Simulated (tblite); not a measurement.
**C2H6BN (SMILES CB1CN1): GFN2-xTB**

What is the electronic atomisation energy of C2H6BN at GFN2-xTB? 

The calculation is run with tblite 0.8.0.

20 further runs of the same task are left out: 20 set aside as unsound or not needed.

**1. Starting point**

C2H6BN has 10 atoms, charge 0, and is taken as a singlet. SMILES: `CB1CN1`. The shape is that of a GFN2-xTB optimisation.

Bond lengths: C1–B2 1.564 Å, B2–C3 1.554 Å, B2–N4 1.348 Å, C3–N4 1.464 Å, C1–H5 1.088 Å, C1–H6 1.087 Å, C1–H7 1.088 Å, C3–H8 1.089 Å, C3–H9 1.089 Å, N4–H10 1.000 Å. Some angles: C1–B2–C3 155.5°, C1–B2–N4 144.4°, C3–B2–N4 60.1°, B2–C3–N4 53.0°, B2–N4–C3 66.9°, B2–C1–H5 110.1°, B2–C1–H6 112.8°, B2–C1–H7 111.4°, B2–C3–H8 123.2°, B2–C3–H9 123.1°.

**2. Energy and gradient at GFN2-xTB**

Input file calc.py:

```python
"""GFN2-xTB energy and gradient"""
import json
import numpy as np
from tblite.interface import Calculator
from tblite.interface import symbols_to_numbers

geometry = """
C     -1.032760     0.935930    -0.820160
B     -0.012880     0.041070    -0.042370
C      0.478380    -0.846000     1.134750
N      1.217490    -0.507600    -0.083080
H     -1.467400     0.375520    -1.645670
H     -1.851600     1.282870    -0.195550
H     -0.546170     1.807890    -1.251620
H      0.879460    -0.438620     2.061260
H      0.204250    -1.893680     1.244820
H      2.131240    -0.757380    -0.402380
"""
lines = [l.split() for l in geometry.strip().splitlines()]
symbols = [l[0] for l in lines]
numbers = np.array(symbols_to_numbers(symbols))
positions = np.array([l[1:4] for l in lines], float) / 0.5291772

tb = Calculator("GFN2-xTB", numbers, positions, charge=0, uhf=0)
tb.set("accuracy", 0.1)
tb.add("spin-polarization", 1.0)
result = tb.singlepoint()

print(f"Energy: {result.get('energy') * 2625.4996:.8f} kJ/mol")
eps = np.atleast_2d(result.get("orbital-energies")) * 27.211386
occ = np.atleast_2d(result.get("orbital-occupations"))
filled = occ.sum(axis=0) if eps.shape[0] == 1 else occ[0]
homo = np.nonzero(filled > 0.5)[0].max()
print(f"HOMO {eps[0, homo]:.4f} eV")
if homo + 1 < eps.shape[1]:
    print(f"LUMO {eps[0, homo + 1]:.4f} eV, gap {eps[0, homo + 1] - eps[0, homo]:.4f} eV")
mu = result.get("dipole") * 2.541746
print(f"dipole: {np.linalg.norm(mu):.4f} D, components " + " ".join(f"{c:.4f}" for c in mu))
q = result.get("charges")
g = result.get("gradient")
print("atom     charge      dE/dx        dE/dy        dE/dz   (Eh/bohr)")
for i, s in enumerate(symbols):
    print(f"{s:<2}{i + 1:<3} {q[i]:9.4f} {g[i, 0]:12.7f} {g[i, 1]:12.7f} {g[i, 2]:12.7f}")
print(f"gradient norm {np.linalg.norm(g):.6f} Eh/bohr")
out = {k: np.asarray(result.get(k)).tolist() for k in ("energy", "gradient", "charges", "dipole", "orbital-energies", "orbital-occupations")}
out.update(symbols=symbols, positions=(positions * 0.529177210903).tolist())
json.dump(out, open("results.json", "w"))
```

On the command line:

```sh
$ python calc.py
```

Output:

```text
------------------------------------------------------------
  cycle        total energy    energy error   density error
------------------------------------------------------------
      1     -11.33578975508  -1.1510315E+01   1.6273306E-01
      2     -11.41661040034  -8.0820645E-02   1.0637696E-01
      3     -11.41078174139   5.8286589E-03   5.7019347E-02
      4     -11.45018523688  -3.9403495E-02   2.0440187E-02
      5     -11.45877107803  -8.5858411E-03   6.8889155E-03
      6     -11.45878642554  -1.5347509E-05   1.6061788E-03
      7     -11.45880125584  -1.4830299E-05   3.5951120E-04
      8     -11.45880140484  -1.4900509E-07   1.4628013E-04
      9     -11.45880146144  -5.6594882E-08   4.4449986E-05
     10     -11.45880147997  -1.8532692E-08   1.6099440E-05
     11     -11.45880148358  -3.6112215E-09   5.4618592E-06
     12     -11.45880148368  -1.0574652E-10   9.1358844E-07
------------------------------------------------------------

 total:                                   0.008 sec
Energy: -30085.07871189 kJ/mol
HOMO -10.2284 eV
LUMO -4.5320 eV, gap 5.6964 eV
dipole: 0.8991 D, components 0.5612 0.0639 -0.6995
atom     charge      dE/dx        dE/dy        dE/dz   (Eh/bohr)
C 1     -0.1821    0.0001120   -0.0002010   -0.0000059
B 2      0.2580   -0.0004100    0.0002373   -0.0003151
C 3     -0.0838    0.0002831    0.0000501   -0.0000297
N 4     -0.2494    0.0001939   -0.0003329    0.0002651
H 5      0.0455    0.0000815    0.0000244   -0.0000517
H 6      0.0383   -0.0000461    0.0000142    0.0001254
H 7      0.0414    0.0000150    0.0001116   -0.0000356
H 8     -0.0013   -0.0000224   -0.0000292    0.0001417
H 9     -0.0015    0.0000558    0.0000468   -0.0000571
H 10     0.1349   -0.0002628    0.0000787   -0.0000370
gradient norm 0.000910 Eh/bohr
```

Run time: 0.25 s. Hardware: 1 thread of Intel Xeon at 2.70GHz, shared host.

**3. The B atom: the energy at GFN2-xTB**

Input file script.py:

```python
import json
import numpy as np
from tblite.interface import Calculator

symbols = ["B"]
numbers = np.array([5])
positions = np.array([  # bohr
    [0.000000, 0.000000, 0.000000],
])

calc = Calculator("GFN2-xTB", numbers, positions, charge=0, uhf=1)
calc.set("accuracy", 0.1)
calc.add("spin-polarization", 1.0)
result = calc.singlepoint()

print(f"Total energy: {result.get('energy') * 627.5095:.8f} kcal/mol")
eps = np.atleast_2d(result.get("orbital-energies")) * 27.211386
occ = np.atleast_2d(result.get("orbital-occupations"))
filled = occ.sum(axis=0) if eps.shape[0] == 1 else occ[0]
homo = np.nonzero(filled > 0.5)[0].max()
print(f"HOMO {eps[0, homo]:.4f} eV")
if homo + 1 < eps.shape[1]:
    print(f"LUMO {eps[0, homo + 1]:.4f} eV, gap {eps[0, homo + 1] - eps[0, homo]:.4f} eV")
mu = result.get("dipole") * 2.541746
print(f"Dipole moment: {np.linalg.norm(mu):.4f} D, components " + " ".join(f"{c:.4f}" for c in mu))
q = result.get("charges")
print("Charges:", " ".join(f"{s}{i + 1}={c:+.4f}" for i, (s, c) in enumerate(zip(symbols, q))))
out = {k: np.asarray(result.get(k)).tolist() for k in ("energy", "gradient", "charges", "dipole", "orbital-energies", "orbital-occupations")}
out.update(symbols=symbols, positions=(positions * 0.529177210903).tolist())
json.dump(out, open("results.json", "w"))
```

Run the same way, it converges to -0.96222 Eh (log not shown).

**4. The C atom: the energy at GFN2-xTB**

Input file calc.py:

```python
import json
import numpy as np
from tblite.interface import Calculator

symbols = ["C"]
numbers = np.array([6])
positions = np.array([
    [0.000000, 0.000000, 0.000000],
]) / 0.52917721

calculator = Calculator("GFN2-xTB", numbers, positions, charge=0, uhf=2)
calculator.set("verbosity", 0)
calculator.set("accuracy", 0.1)
calculator.add("spin-polarization", 1.0)
res = calculator.singlepoint()

print(f"E(total): {res.get('energy') * 2625.4996:.8f} kJ/mol")
eps = np.atleast_2d(res.get("orbital-energies")) * 27.211386
occ = np.atleast_2d(res.get("orbital-occupations"))
filled = occ.sum(axis=0) if eps.shape[0] == 1 else occ[0]
homo = np.nonzero(filled > 0.5)[0].max()
print(f"HOMO {eps[0, homo]:.4f} eV")
if homo + 1 < eps.shape[1]:
    print(f"LUMO {eps[0, homo + 1]:.4f} eV, gap {eps[0, homo + 1] - eps[0, homo]:.4f} eV")
mu = res.get("dipole") * 2.541746
print(f"|mu|: {np.linalg.norm(mu):.4f} D, components " + " ".join(f"{c:.4f}" for c in mu))
q = res.get("charges")
print("Charges:", " ".join(f"{s}{i + 1}={c:+.4f}" for i, (s, c) in enumerate(zip(symbols, q))))
out = {k: np.asarray(res.get(k)).tolist() for k in ("energy", "gradient", "charges", "dipole", "orbital-energies", "orbital-occupations")}
out.update(symbols=symbols, positions=(positions * 0.529177210903).tolist())
json.dump(out, open("results.json", "w"))
```

On the command line:

```sh
$ python calc.py
```

Output:

```text
E(total): -4827.36531256 kJ/mol
HOMO -14.1114 eV
|mu|: 0.0000 D, components 0.0000 0.0000 0.0000
Charges: C1=+0.0000
```

Run time: 0.33 s. Hardware: 1 thread of Intel Xeon at 2.70GHz, shared host.

**5. The H atom: a single-point energy at GFN2-xTB**

Input file calc.py:

```python
import json
import numpy as np
from tblite.interface import Calculator
from tblite.interface import symbols_to_numbers

geometry = """
H      0.000000     0.000000     0.000000
"""
lines = [l.split() for l in geometry.strip().splitlines()]
symbols = [l[0] for l in lines]
numbers = np.array(symbols_to_numbers(symbols))
positions = np.array([l[1:4] for l in lines], float) / 0.52917721

calc = Calculator("GFN2-xTB", numbers, positions, charge=0, uhf=1)
calc.set("accuracy", 0.1)
calc.add("spin-polarization", 1.0)
wfn = calc.singlepoint()

print(f"total energy: {wfn.get('energy') * 27.211386:.8f} eV")
eps = np.atleast_2d(wfn.get("orbital-energies")) * 27.211386
occ = np.atleast_2d(wfn.get("orbital-occupations"))
filled = occ.sum(axis=0) if eps.shape[0] == 1 else occ[0]
homo = np.nonzero(filled > 0.5)[0].max()
print(f"HOMO {eps[0, homo]:.4f} eV")
if homo + 1 < eps.shape[1]:
    print(f"LUMO {eps[0, homo + 1]:.4f} eV, gap {eps[0, homo + 1] - eps[0, homo]:.4f} eV")
mu = wfn.get("dipole") * 2.541746
print(f"Dipole moment: {np.linalg.norm(mu):.4f} D, components " + " ".join(f"{c:.4f}" for c in mu))
q = wfn.get("charges")
print("Charges:", " ".join(f"{s}{i + 1}={c:+.4f}" for i, (s, c) in enumerate(zip(symbols, q))))
out = {k: np.asarray(wfn.get(k)).tolist() for k in ("energy", "gradient", "charges", "dipole", "orbital-energies", "orbital-occupations")}
out.update(symbols=symbols, positions=(positions * 0.529177210903).tolist())
json.dump(out, open("results.json", "w"))
```

Run the same way, it converges to -0.42930 Eh (log not shown).

**6. The N atom: a single-point energy at GFN2-xTB**

Input file job.py:

```python
import json
import numpy as np
from tblite.interface import Calculator

symbols = ["N"]
numbers = np.array([7])
positions = np.array([
    [0.000000, 0.000000, 0.000000],
]) / 0.5291772  # angstrom to bohr

calculator = Calculator("GFN2-xTB", numbers, positions, charge=0, uhf=3)
calculator.set("verbosity", 0)
calculator.set("accuracy", 0.1)
calculator.add("spin-polarization", 1.0)
sp = calculator.singlepoint()

print(f"Energy: {sp.get('energy') * 627.5095:.8f} kcal/mol")
eps = np.atleast_2d(sp.get("orbital-energies")) * 27.211386
occ = np.atleast_2d(sp.get("orbital-occupations"))
filled = occ.sum(axis=0) if eps.shape[0] == 1 else occ[0]
homo = np.nonzero(filled > 0.5)[0].max()
print(f"HOMO {eps[0, homo]:.4f} eV")
if homo + 1 < eps.shape[1]:
    print(f"LUMO {eps[0, homo + 1]:.4f} eV, gap {eps[0, homo + 1] - eps[0, homo]:.4f} eV")
mu = sp.get("dipole") * 2.541746
print(f"|mu|: {np.linalg.norm(mu):.4f} D, components " + " ".join(f"{c:.4f}" for c in mu))
q = sp.get("charges")
print("Charges:", " ".join(f"{s}{i + 1}={c:+.4f}" for i, (s, c) in enumerate(zip(symbols, q))))
out = {k: np.asarray(sp.get(k)).tolist() for k in ("energy", "gradient", "charges", "dipole", "orbital-energies", "orbital-occupations")}
out.update(symbols=symbols, positions=(positions * 0.529177210903).tolist())
json.dump(out, open("results.json", "w"))
```

Run the same way, it converges to -2.72035 Eh (log not shown).

**7. What came out**

Level: GFN2-xTB.

```
                                     quantity         value
                       molecule: total energy  -11.45880 Eh
                      molecule: dipole moment        0.90 D
                        molecule: HOMO energy     -10.23 eV
                        molecule: LUMO energy      -4.53 eV
                      molecule: HOMO–LUMO gap       5.70 eV
           molecule: largest force on an atom    0.029 eV/Å
                         B atom: total energy   -0.96222 Eh
                        B atom: dipole moment        0.00 D
B atom: HOMO energy (as the program lists it)      -9.82 eV
B atom: LUMO energy (as the program lists it)      -7.95 eV
             B atom: largest force on an atom    0.000 eV/Å
                         C atom: total energy   -1.83865 Eh
                        C atom: dipole moment        0.00 D
C atom: HOMO energy (as the program lists it)     -14.11 eV
             C atom: largest force on an atom    0.000 eV/Å
                         H atom: total energy   -0.42930 Eh
                        H atom: dipole moment        0.00 D
H atom: HOMO energy (as the program lists it)     -12.66 eV
             H atom: largest force on an atom    0.000 eV/Å
                         N atom: total energy   -2.72035 Eh
                        N atom: dipole moment        0.00 D
N atom: HOMO energy (as the program lists it)     -14.75 eV
             N atom: largest force on an atom    0.000 eV/Å
                electronic atomisation energy     41.447 eV
```

Taking the molecule apart into free atoms costs 41.45 eV (956 kcal/mol), before zero-point energy and without spin-orbit coupling. Tight-binding and semi-empirical models aren't fitted to free atoms, so this value can be far from the true one.
